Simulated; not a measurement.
# CsCrBr3 (element-swapped structure): how the settings move a relaxation, part 2 of 4

Aim: see which settings change the result for CsCrBr3 (element-swapped structure), by how much, and at what cost.

Reference level DFT PBE, plane waves, PAW, scalar-relativistic, collinear spin. Earlier steps stand in the parts before.

## (3) Variant: mp_grid.shift [0.5, 0.5, 0.5], hubbard.sites [{species: Cr, l: d, u_eff: 3.0}], hubbard.double_counting fll, xc_grid 4

input.yaml

```yaml
crystal:
  lattice:
    - [5.50697365, 0.0, 0.0]
    - [0.0, 5.50697365, 0.0]
    - [0.0, 0.0, 5.50697365]
  atoms:
    - { symbol: Cr, position: [0.0, 0.0, 0.0], spin: 3.7 }
    - { symbol: Br, position: [0.5, 0.0, 0.0] }
    - { symbol: Br, position: [0.0, 0.5, 0.0] }
    - { symbol: Br, position: [0.0, 0.0, 0.5] }
    - { symbol: Cs, position: [0.5, 0.5, 0.5] }
kpoints:
  mp_grid: { grid: [3, 3, 3], shift: [0.5, 0.5, 0.5] }
magnetization:
  spin_polarized: true
scf:
  occupations: { method: fermi_dirac }
hamiltonian:
  pseudopotentials: { kind: paw }
  xc: pbe
  hubbard: { sites: [{ species: Cr, l: d, u_eff: 3.0 }], double_counting: fll }
basis:
  ecutwfc: 420
  xc_grid: 4
output:
  forces: true
  stress: true
  eigenvalues: true
relax:
  max_steps: 40
  cell: {}
```

Launch:

```bash
> dft run input.yaml --threads 1 --pin off --max-ram 2560MiB --backend cpu --events-out ev --progress --plain --runs-dir out
```

The program printed:

```text
Warning: RAYON_NUM_THREADS=1 ignored (pool sized by the plan → 1); use --threads N
Cr: projections on atomic orbitals take those of the free atom [Ne] 3s2 3p6 3d5 4s1, of charge +0.00 (hamiltonian.pseudopotentials.projection_atoms); the dataset's partial waves leave at most 7.0e-7 of an orbital's norm unspanned inside its sphere
Br: projections on atomic orbitals take those of the free atom [Ar 3d10] 4s2 4p5, of charge +0.00 (hamiltonian.pseudopotentials.projection_atoms); the dataset's partial waves leave at most 2.8e-6 of an orbital's norm unspanned inside its sphere
Cs: projections on atomic orbitals take those of the free atom [Kr 4d10] 5s2 5p6 6s1, of charge +0.00 (hamiltonian.pseudopotentials.projection_atoms); the dataset's partial waves leave at most 8.5e-6 of an orbital's norm unspanned inside its sphere
Engine: dft, aarch64-unknown-linux-gnu
Pseudopotentials: kind: paw
Pseudopotential: Cr, paw, valence charge 14, recommended cutoff 420 eV (normal), Cr.paw
Pseudopotential: Br, paw, valence charge 7, recommended cutoff 420 eV (normal), Br.paw
Pseudopotential: Cs, paw, valence charge 9, recommended cutoff 420 eV (normal), Cs.paw
Functional definition: PBE
  parameter kappa = 0.804
  parameter beta = 0.06672455060314922
  exchange = pbe_x(kappa = kappa, mu = beta*pi^2/3)
  correlation = pbe_c(beta = beta)
Crystal: 5 atoms, lattice volume = 167.009 Å³
Basis set: ecut = 420 eV, 3239 PW (Γ), exchange–correlation on 160×160×160 points (64 copies of the dense FFT grid, shifted against one another)
Bands: 29, of which v1, the nominal top of the filled ones, is band 22 counted from 1 (21 counted from 0)
Symmetry: 48 space group operations
Space group: Pm-3m (ITA 221), of the structure as read, at distance tolerance 5.5e-5 Å
Magnetic group: BNS 221.92 (UNI 1594), of the structure as read, at distance tolerance 5.5e-5 Å
k-points: 4 of 27
Non-local potential: Cr, projectors of the file, l = 0: 3, l = 1: 2, l = 2: 3, l = 3: 1
Non-local potential: Br, projectors of the file, l = 0: 2, l = 1: 2, l = 2: 2
Non-local potential: Cs, projectors of the file, l = 0: 3, l = 1: 2, l = 2: 2, l = 3: 2
PAW form: soft (Blöchl's): semilocal exchange-correlation on the pseudo side does not see the compensation charge
PAW one-centre angular grid: Cr, 590 points (default); XC on 64 Gauss nodes
PAW one-centre angular grid: Br, 110 points (default); XC on 64 Gauss nodes
PAW one-centre angular grid: Cs, 194 points (default); XC on 64 Gauss nodes
Initial density: superposition of atomic densities (chi_scale 0.1, normalization cell, long waves kept (reshape's long-wave potential 0.00 eV rms))
Starting moments: Σ|m| = 3.7 μB on 1 of 5 sites
Initial wavefunctions: pseudopotential atomic-orbital guess
Functional: x = pbe(κ = 0.804, μ = 0.2195149727645171), c = pbe(β = 0.06672455060314922)
SCF iter   1: F=—  HF=-17403.069464 eV  |F-HF|=—  |Δ(HF+E_count)|=         —  Δρ=4.29e-2 (↑4.29e-2 ↓1.78e-2)  dr2=3.15e0  dr2_m=1.17e0  M=4.052 μB ∫|m|=4.661 μB  β_m=1.00  ethr=3.10e-3  ⟨swp⟩=8.8  Hψ=1096  notcnv=0
preconditioner: auto → Resta (q_TF=auto, 2.184 Å⁻¹)  ε∞=4.1  [insulator: Δε(μ)=0.498 eV  Ē_g=9.458 eV  σ=0.100 eV  W_gap=0.71  n_scr=26 (ndim 8)  ℏωp=16.8 eV  f_vac=0.000  D(μ)=2.26/eV (n_scr^D=6)  ε∞_Penn≈4.1]
spin=Collinear: Resta preconditioning applied to the charge; magnetization (m = ρ↑ − ρ↓) channel mixes plain (no charge-response kernel on spin).
SCF iter   2: F=—  HF=-17402.578363 eV  |F-HF|=—  |Δ(HF+E_count)|=   4.91e-1  Δρ=9.04e-3 (↑9.04e-3 ↓8.23e-3)  dr2=9.74e-1  dr2_m=2.42e-2  M=4.000 μB ∫|m|=4.530 μB  β_m=0.30  ethr=3.10e-3  ⟨swp⟩=3.4  Hψ=456  notcnv=0  defer=14
SCF iter   3: F=—  HF=-17402.473597 eV  |F-HF|=—  |Δ(HF+E_count)|=   1.05e-1  Δρ=6.35e-3 (↑6.35e-3 ↓4.93e-3)  dr2=4.47e-1  dr2_m=1.51e-2  M=4.000 μB ∫|m|=4.505 μB  β_m=0.30  ethr=2.21e-3  ⟨swp⟩=2.9  Hψ=297  notcnv=0  defer=14
SCF iter   4: F=—  HF=-17402.356348 eV  |F-HF|=—  |Δ(HF+E_count)|=   1.17e-1  Δρ=2.76e-3 (↑2.38e-3 ↓2.76e-3)  dr2=4.54e-2  dr2_m=2.94e-3  M=4.000 μB ∫|m|=4.509 μB  β_m=0.30  ethr=1.02e-3  ⟨swp⟩=3.4  Hψ=464  notcnv=0  defer=14
SCF iter   5: F=—  HF=-17402.378996 eV  |F-HF|=—  |Δ(HF+E_count)|=   2.26e-2  Δρ=1.73e-3 (↑1.73e-3 ↓1.30e-3)  dr2=6.93e-3  dr2_m=2.38e-3  M=4.000 μB ∫|m|=4.504 μB  β_m=0.30  ethr=1.03e-4  ⟨swp⟩=2.0  Hψ=441  notcnv=0  defer=14
SCF iter   6: F=—  HF=-17402.397395 eV  |F-HF|=—  |Δ(HF+E_count)|=   1.84e-2  Δρ=8.63e-4 (↑7.74e-4 ↓8.63e-4)  dr2=1.15e-3  dr2_m=7.47e-4  M=4.000 μB ∫|m|=4.509 μB  β_m=1.00  ethr=1.57e-5  ⟨swp⟩=2.5  Hψ=350  notcnv=0  defer=14
SCF iter   7: F=—  HF=-17402.407934 eV  |F-HF|=—  |Δ(HF+E_count)|=   1.05e-2  Δρ=1.74e-4 (↑1.74e-4 ↓1.50e-4)  dr2=1.07e-4  dr2_m=7.05e-6  M=4.000 μB ∫|m|=4.507 μB  β_m=1.00  ethr=2.62e-6  ⟨swp⟩=2.0  Hψ=383  notcnv=0  defer=14
SCF iter   8: F=—  HF=-17402.412216 eV  |F-HF|=—  |Δ(HF+E_count)|=   4.28e-3  Δρ=1.63e-4 (↑1.63e-4 ↓7.26e-5)  dr2=7.46e-5  dr2_m=7.24e-6  M=4.000 μB ∫|m|=4.502 μB  β_m=0.30  ethr=2.43e-7  ⟨swp⟩=2.0  Hψ=374  notcnv=0  defer=14
SCF iter   9: F=—  HF=-17402.414481 eV  |F-HF|=—  |Δ(HF+E_count)|=   2.26e-3  Δρ=8.88e-5 (↑8.88e-5 ↓5.82e-5)  dr2=1.56e-5  dr2_m=4.02e-6  M=4.000 μB ∫|m|=4.502 μB  β_m=0.30  ethr=1.70e-7  ⟨swp⟩=2.1  Hψ=391  notcnv=0  defer=14
Mixer restart at iter 9: flushing history
spin-set hold released at iteration 9 (settled: charge residual and site-moment steps within their bounds): the magnetisation degrees of freedom join the quasi-Newton model from the next iteration; the mixer history was flushed
SCF iter  10: F=—  HF=-17402.415630 eV  |F-HF|=—  |Δ(HF+E_count)|=   1.15e-3  Δρ=9.85e-5 (↑9.85e-5 ↓4.01e-5)  dr2=2.35e-5  dr2_m=5.30e-6  M=4.000 μB ∫|m|=4.499 μB  β_m=0.65  ethr=3.55e-8  ⟨swp⟩=2.0  Hψ=360  notcnv=0  defer=14
SCF iter  11: F=—  HF=-17402.416910 eV  |F-HF|=—  |Δ(HF+E_count)|=   1.28e-3  Δρ=2.78e-4 (↑2.78e-4 ↓4.55e-5)  dr2=1.14e-4  dr2_m=2.42e-5  M=4.000 μB ∫|m|=4.496 μB  β_m=0.55  ethr=3.55e-8  ⟨swp⟩=2.8  Hψ=435  notcnv=0  defer=14
SCF iter  12: F=—  HF=-17402.416883 eV  |F-HF|=—  |Δ(HF+E_count)|=   2.67e-5  Δρ=4.37e-5 (↑4.37e-5 ↓1.55e-5)  dr2=7.81e-6  dr2_m=8.67e-7  M=4.000 μB ∫|m|=4.493 μB  β_m=0.68  ethr=3.55e-8  ⟨swp⟩=2.0  Hψ=402  notcnv=0  defer=14
SCF iter  13: F=—  HF=-17402.416883 eV  |F-HF|=—  |Δ(HF+E_count)|=   1.90e-7  Δρ=1.08e-5 (↑1.08e-5 ↓5.34e-6)  dr2=3.63e-7  dr2_m=5.43e-8  M=4.000 μB ∫|m|=4.493 μB  β_m=0.84  ethr=1.78e-8  ⟨swp⟩=2.0  Hψ=276  notcnv=0  defer=14
iter 14 did not close the SCF: its close was put off until two iterations running show no level that it waits for move by more than its bar (scf_convergence_deferred on its scf_iter line)
SCF iter  14: F=-17402.416883 eV  HF=-17402.416883 eV  |F-HF|=1.28e-8  |Δ(HF+E_count)|=   5.10e-8  Δρ=3.14e-6 (↑3.14e-6 ↓1.58e-6)  dr2=3.98e-8  dr2_m=1.97e-9  M=4.000 μB ∫|m|=4.492 μB  β_m=0.92  ethr=2.27e-10  ⟨swp⟩=10.4  Hψ=1211  notcnv=0
iter 15 did not close the SCF: its close was put off until two iterations running show no level that it waits for move by more than its bar (scf_convergence_deferred on its scf_iter line)
SCF iter  15: F=-17402.416883 eV  HF=-17402.416883 eV  |F-HF|=2.72e-9  |Δ(HF+E_count)|=   1.94e-9  Δρ=1.14e-6 (↑1.14e-6 ↓3.71e-7)  dr2=5.02e-9  dr2_m=3.48e-10  M=4.000 μB ∫|m|=4.492 μB  β_m=0.96  ethr=9.05e-11  ⟨swp⟩=2.0  Hψ=726  notcnv=0
SCF iter  16: F=-17402.416883 eV  HF=-17402.416883 eV  |F-HF|=8.37e-11  |Δ(HF+E_count)|=  2.91e-11  Δρ=2.74e-7 (↑2.74e-7 ↓7.17e-8)  dr2=2.56e-10  dr2_m=2.58e-11  M=4.000 μB ∫|m|=4.492 μB  ethr=1.14e-11  ⟨swp⟩=1.5  Hψ=631  notcnv=0
SCF 1 converged in 16 iterations: F = -17402.416883 eV  dr2 = 2.56e-10
relax step   1: F+E_penalty+E_count = -17402.41688336 eV  Δ(F+E_penalty+E_count) = +0.000e0 eV  max|allowed force component| = 8.288e-29 eV/Å  Δτ_max = 0.0000 Å  P = -1.030 GPa  Ω = 167.009 Å³  (16 SCF iters, dr2 threshold 1.00e-7 eV, accepted)
[... from here on, the SCF cycles and remarks between the steps are left out ...]
relax step   2: F+E_penalty+E_count = -17402.43716257 eV  Δ(F+E_penalty+E_count) = -2.028e-2 eV  max|allowed force component| = 2.533e-30 eV/Å  Δτ_max = 0.0000 Å  P = -0.453 GPa  Ω = 162.736 Å³  energy of the carried Pulay correction = +3.027e-4 eV  (6 SCF iters, dr2 threshold 5.00e-7 eV, accepted)
relax step   3: F+E_penalty+E_count = -17402.44158258 eV  Δ(F+E_penalty+E_count) = -4.420e-3 eV  max|allowed force component| = 1.834e-30 eV/Å  Δτ_max = 0.0000 Å  P = +0.043 GPa  Ω = 159.536 Å³  energy of the carried Pulay correction = +5.346e-4 eV  (6 SCF iters, dr2 threshold 5.00e-7 eV, accepted)
relax step   4: F+E_penalty+E_count = -17402.44114426 eV  Δ(F+E_penalty+E_count) = +4.383e-4 eV  max|allowed force component| = 1.334e-30 eV/Å  Δτ_max = 0.0000 Å  P = +0.043 GPa  Ω = 159.536 Å³  stress off target by 4.26e-2 GPa  SCF on the basis re-selected at this cell (its energy is not comparable with the rows above)  (5 SCF iters)
relax step   5: F+E_penalty+E_count = -17402.45445911 eV  Δ(F+E_penalty+E_count) = -1.331e-2 eV  max|allowed force component| = 5.088e-30 eV/Å  Δτ_max = 0.0000 Å  P = +0.133 GPa  Ω = 159.536 Å³  (3 SCF iters, accepted)
relax step   6: F+E_penalty+E_count = -17402.46579850 eV  Δ(F+E_penalty+E_count) = -1.134e-2 eV  max|allowed force component| = 4.950e-30 eV/Å  Δτ_max = 0.0000 Å  P = +0.049 GPa  Ω = 160.048 Å³  energy of the carried Pulay correction = -3.383e-5 eV  (10 SCF iters, accepted)
relax step   7: F+E_penalty+E_count = -17402.47284053 eV  Δ(F+E_penalty+E_count) = -7.042e-3 eV  max|allowed force component| = 3.274e-30 eV/Å  Δτ_max = 0.0000 Å  P = +0.072 GPa  Ω = 160.166 Å³  energy of the carried Pulay correction = -4.161e-5 eV  (10 SCF iters, accepted)
relax step   8: F+E_penalty+E_count = -17402.47301354 eV  Δ(F+E_penalty+E_count) = -1.730e-4 eV  max|allowed force component| = 4.319e-30 eV/Å  Δτ_max = 0.0000 Å  P = -0.016 GPa  Ω = 160.656 Å³  energy of the carried Pulay correction = -7.395e-5 eV  (8 SCF iters, accepted)
relax step   9: F+E_penalty+E_count = -17402.47305805 eV  Δ(F+E_penalty+E_count) = -4.451e-5 eV  max|allowed force component| = 2.386e-30 eV/Å  Δτ_max = 0.0000 Å  P = -0.013 GPa  Ω = 160.656 Å³  stress off target by 2.23e-2 GPa  SCF on the basis re-selected at this cell (its energy is not comparable with the rows above)  (11 SCF iters)
basis re-selected at this cell: Δ(F+E_penalty+E_count) = -4.451e-5 eV, ΔP = +0.003 GPa vs the last step (what re-selecting the basis moved, of the pressure what is left beyond the Pulay correction that the steps carried, after the strain that the cell walked since its last selection, with what the two solves' SCF thresholds leave and, on support functions, any second-order correction that the steps lacked; it is no measure of the basis error at this ecutwfc). The dense FFT grid was sized anew with the basis: this SCF ran on 36×40×40 points, the steps before it on 40×40×40, so part of this shift can come from that change (see relax.cell in the input reference). This SCF's stress stands 2.23e-2 GPa from its target on what of the cell is left free (relax.cell.stress_tol is 5.00e-2 GPa) and its largest allowed force component is 2.39e-30 eV/Å (relax.f_tol is 1.00e-2 eV/Å): within both
SCF converged after 11 iterations
Magnetization: 4.0000 μB (24.0000 up, 20.0000 down)
Absolute magnetization: 4.3561 μB (∫|ρ↑−ρ↓|, with the PAW one-centre terms)
Spin contamination: 0.0937 ħ² per cell (⟨S²⟩ above its minimum at these occupations)
Per-site moments (μB) at R_I (Å): [(3.704934094713229, 1.092726953699753), (-0.052330238652620445, 1.092726953699753), (-0.03979756956139311, 1.1357531062256256), (-0.039797569561393284, 1.1357531062256256), (0.001856368555665505, 1.5760670397045615)]
Free energy (F): -17402.473058 eV
Harris-Foulkes:  -17402.473058 eV  (|F-HF|=1.46e-11)
Internal energy: -17402.445690 eV  (E = F + TS)
E sigma→0 (E₀):  -17402.459374 eV
Entropy (-TS):   -0.027368 eV (-5.474 meV/atom)
Fermi energy:    4.502149 eV
--- Per-component energies (eV) ---
  E_band       = -420.391971
  E_kinetic    = 882.845936
  E_local      = -3385.026836  (includes V_loc(G=0)·N_el)
  E_nonlocal   = 326.917652
  E_hartree    = 1337.033965
  E_xc         = -1105.162854
  E_vxc        = -612.024482  (∫ρ·V_xc dr)
  E_hubbard    = 0.928234  (on-site DFT+U / exact-exchange correction)
  E_vhub       = -5.078700  (the Hubbard potential's part of the band-sum identity)
  E_paw        = -13006.922975  (= ΣΔE_a)
  E_vpaw       = -302.093574  (= ΣTr[D̂ρ^β])
  E_aug_tail   = 0.000391  (compensation charges beyond the density's cutoff)
  E_ewald      = -2453.059204
  E_smearing   = -0.027368  (= −TS)
  E_closure    = -0.000000  (closes the sum)
  Σ components = -17402.473058   (vs F -17402.473058, Δ=0.00e0)
--- Forces (eV/Å), atoms counted from 1 ---
  atom   1  Cr    -0.00000000    -0.00000000     0.00000000
  atom   2  Br     0.00000000     0.00000000     0.00000000
  atom   3  Br    -0.00000000     0.00000000     0.00000000
  atom   4  Br    -0.00000000     0.00000000     0.00000000
  atom   5  Cs    -0.00000000     0.00000000     0.00000000
  max |Σ_I F_I| component: 9.86e-31 eV/Å
--- Stress (GPa, compression-positive) ---
       -0.022282       0.000000      -0.000000
       -0.000000      -0.008085       0.000000
       -0.000000       0.000000      -0.008085
  P = ⅓ Tr σ = -0.0128 GPa (-0.128 kbar)
--- Band table (eV; the first three rows and the last of 12) ---
  k-point 0 ↑: bands = ["-68.1135", "-39.7071", "-39.3781", "-39.3781", "-15.9898", "-10.0804", "-9.5743", "-9.4836", "-2.8805", "-2.8749", "-2.8107", "0.2957", "0.8516", "0.9003", "1.3478", "1.3554", "1.6849", "2.5680", "2.6647", "2.8026", "2.8345", "2.8992", "2.9741", "3.7583", "4.5736", "7.5086", "9.5020", "9.6931", "9.7759"]
[... 3 lines left out ...]
Occupation matrices written to <dir>
--- The result so far, ahead of a search for a lower minimum behind the relaxation; the run's own can be another ---
--- Relaxed structure (7 steps of the walk, 7 accepted, 2 SCFs on fresh bases) ---
  F+E_penalty+E_count = -17402.47305805 eV   max|allowed force component| = 2.386e-30 eV/Å   (the final SCF, on the basis selected at the relaxed cell)
  cell:  # Å, volume = 160.6563 Å³
    - [5.298070078544257, -1.643861454615522e-32, 6.419766481290785e-35]
    - [-1.6310219216529404e-32, 5.5066817271545485, -1.925929944387236e-34]
    - [3.2098832406453932e-34, -1.925929944387236e-34, 5.5066817271545485]
  atoms:
    - { symbol: Cr, position: [5.601074878009028e-35, -4.902989692107381e-35, 4.663008679102146e-36] }
    - { symbol: Br, position: [0.5, 1.0251788514773677e-34, -1.1657521697755363e-36] }
    - { symbol: Br, position: [-1.3050959838007283e-34, 0.5, -1.1657521697331255e-36] }
    - { symbol: Br, position: [-8.387951158986761e-35, -2.564654773468965e-35, 0.5] }
    - { symbol: Cs, position: [0.5, 0.5, 0.5] }
--- Search for a lower minimum behind the relaxation: the rows below count on from the relaxation's ---
iter 1 solved again at ethr=3.03e-7 eV; its pass at ethr=3.10e-3 eV (dr2=1.33e-4 eV) is discarded
SCF iter   1: F=—  HF=-17402.473045 eV  |F-HF|=—  |Δ(HF+E_count)|=         —  Δρ=3.67e-7 (↑3.67e-7 ↓2.45e-7)  dr2=4.24e-10  dr2_m=3.03e-11  M=4.000 μB ∫|m|=4.362 μB  β_m=0.30  ethr=3.03e-7  ⟨swp⟩=4.1  Hψ=2788  notcnv=0
eigensolver tolerance schedule: the retry pair's looser diagonalisation over-reported the residual by 313715.23 of it (diagonalisation noise at an unbounded share of the residual, at the tolerance the schedule requests for it); recorded, not acted on — ethr = c·dr2/N_el stays at c = 1.0e-1
spin=Collinear: Resta preconditioning applied to the charge; magnetization (m = ρ↑ − ρ↓) channel mixes plain (no charge-response kernel on spin).
SCF iter   2: F=—  HF=-17402.473058 eV  |F-HF|=—  |Δ(HF+E_count)|=   1.28e-5  Δρ=1.10e-7 (↑1.10e-7 ↓7.80e-8)  dr2=3.50e-11  dr2_m=3.57e-12  M=4.000 μB ∫|m|=4.362 μB  β_m=0.29  ethr=1.00e-12  ⟨swp⟩=5.7  Hψ=1363  notcnv=0
SCF iter   3: F=-17402.473058 eV  HF=-17402.473058 eV  |F-HF|=7.28e-12  |Δ(HF+E_count)|=  1.82e-11  Δρ=8.12e-8 (↑8.12e-8 ↓6.09e-8)  dr2=1.90e-11  dr2_m=2.00e-12  M=4.000 μB ∫|m|=4.362 μB  ethr=1.00e-12  ⟨swp⟩=1.0  Hψ=753  notcnv=0
SCF 1 converged in 3 iterations: F = -17402.473058 eV  dr2 = 1.90e-11
a single-point calculation of the run's input, under the relaxation's own `scf.mixing.negative_modes` where the relaxation goes by `scf.lower_state_search: light` itself or types `scf.max_iter`, was made at the relaxed geometry, from the density of the relaxation's final state, in 3 SCF iterations in all. It converged -0.0 meV from the relaxation's final energy, with moments (3.70, -0.05, -0.04, -0.04, 0.00 Bohr magnetons, atom by atom), which does not count as lower, and the relaxation's result stands. No further magnetic order was relaxed to its end, and one can end lower (see `relax.adjacent_minimum`). Of the state that the single point found these notices stand: stability_check_not_made.
SCF converged after 11 iterations
Magnetization: 4.0000 μB (24.0000 up, 20.0000 down)
Absolute magnetization: 4.3561 μB (∫|ρ↑−ρ↓|, with the PAW one-centre terms)
Spin contamination: 0.0937 ħ² per cell (⟨S²⟩ above its minimum at these occupations)
Per-site moments (μB) at R_I (Å): [(3.704934094713229, 1.092726953699753), (-0.052330238652620445, 1.092726953699753), (-0.03979756956139311, 1.1357531062256256), (-0.039797569561393284, 1.1357531062256256), (0.001856368555665505, 1.5760670397045615)]
Free energy (F): -17402.473058 eV
Harris-Foulkes:  -17402.473058 eV  (|F-HF|=1.46e-11)
Internal energy: -17402.445690 eV  (E = F + TS)
E sigma→0 (E₀):  -17402.459374 eV
Entropy (-TS):   -0.027368 eV (-5.474 meV/atom)
Fermi energy:    4.502149 eV
--- Per-component energies (eV) ---
  E_band       = -420.391971
  E_kinetic    = 882.845936
  E_local      = -3385.026836  (includes V_loc(G=0)·N_el)
  E_nonlocal   = 326.917652
  E_hartree    = 1337.033965
  E_xc         = -1105.162854
  E_vxc        = -612.024482  (∫ρ·V_xc dr)
  E_hubbard    = 0.928234  (on-site DFT+U / exact-exchange correction)
  E_vhub       = -5.078700  (the Hubbard potential's part of the band-sum identity)
  E_paw        = -13006.922975  (= ΣΔE_a)
  E_vpaw       = -302.093574  (= ΣTr[D̂ρ^β])
  E_aug_tail   = 0.000391  (compensation charges beyond the density's cutoff)
  E_ewald      = -2453.059204
  E_smearing   = -0.027368  (= −TS)
  E_closure    = -0.000000  (closes the sum)
  Σ components = -17402.473058   (vs F -17402.473058, Δ=0.00e0)
--- Forces (eV/Å), atoms counted from 1 ---
  atom   1  Cr    -0.00000000    -0.00000000     0.00000000
  atom   2  Br     0.00000000     0.00000000     0.00000000
  atom   3  Br    -0.00000000     0.00000000     0.00000000
  atom   4  Br    -0.00000000     0.00000000     0.00000000
  atom   5  Cs    -0.00000000     0.00000000     0.00000000
  max |Σ_I F_I| component: 9.86e-31 eV/Å
--- Stress (GPa, compression-positive) ---
       -0.022282       0.000000      -0.000000
       -0.000000      -0.008085       0.000000
       -0.000000       0.000000      -0.008085
  P = ⅓ Tr σ = -0.0128 GPa (-0.128 kbar)
--- Band table (eV; the first three rows and the last of 12) ---
  k-point 0 ↑: bands = ["-68.1135", "-39.7071", "-39.3781", "-39.3781", "-15.9898", "-10.0804", "-9.5743", "-9.4836", "-2.8805", "-2.8749", "-2.8107", "0.2957", "0.8516", "0.9003", "1.3478", "1.3554", "1.6849", "2.5680", "2.6647", "2.8026", "2.8345", "2.8992", "2.9741", "3.7583", "4.5736", "7.5086", "9.5020", "9.6931", "9.7759"]
[... 3 lines left out ...]
--- Relaxed structure (7 steps of the walk, 7 accepted, 2 SCFs on fresh bases) ---
  F+E_penalty+E_count = -17402.47305805 eV   max|allowed force component| = 2.386e-30 eV/Å   (the final SCF, on the basis selected at the relaxed cell)
  cell:  # Å, volume = 160.6563 Å³
    - [5.298070078544257, -1.643861454615522e-32, 6.419766481290785e-35]
    - [-1.6310219216529404e-32, 5.5066817271545485, -1.925929944387236e-34]
    - [3.2098832406453932e-34, -1.925929944387236e-34, 5.5066817271545485]
  atoms:
    - { symbol: Cr, position: [5.601074878009028e-35, -4.902989692107381e-35, 4.663008679102146e-36] }
    - { symbol: Br, position: [0.5, 1.0251788514773677e-34, -1.1657521697755363e-36] }
    - { symbol: Br, position: [-1.3050959838007283e-34, 0.5, -1.1657521697331255e-36] }
    - { symbol: Br, position: [-8.387951158986761e-35, -2.564654773468965e-35, 0.5] }
    - { symbol: Cs, position: [0.5, 0.5, 0.5] }
```

Wall time 97 s (1 thread of an Arm CPU, shared host); peak memory 0.68 GiB.

Changing the k-point mesh, Hubbard U and numerical grids moves the energy by +262.7 meV/atom, and the absolute moment goes from 4.27 to 4.36 μB and the final volume goes from 154.22 to 160.66 Å³. The U term adds an energy of its own, so the shift says nothing about which run is better.

(Part 2 of 4 ends here.)
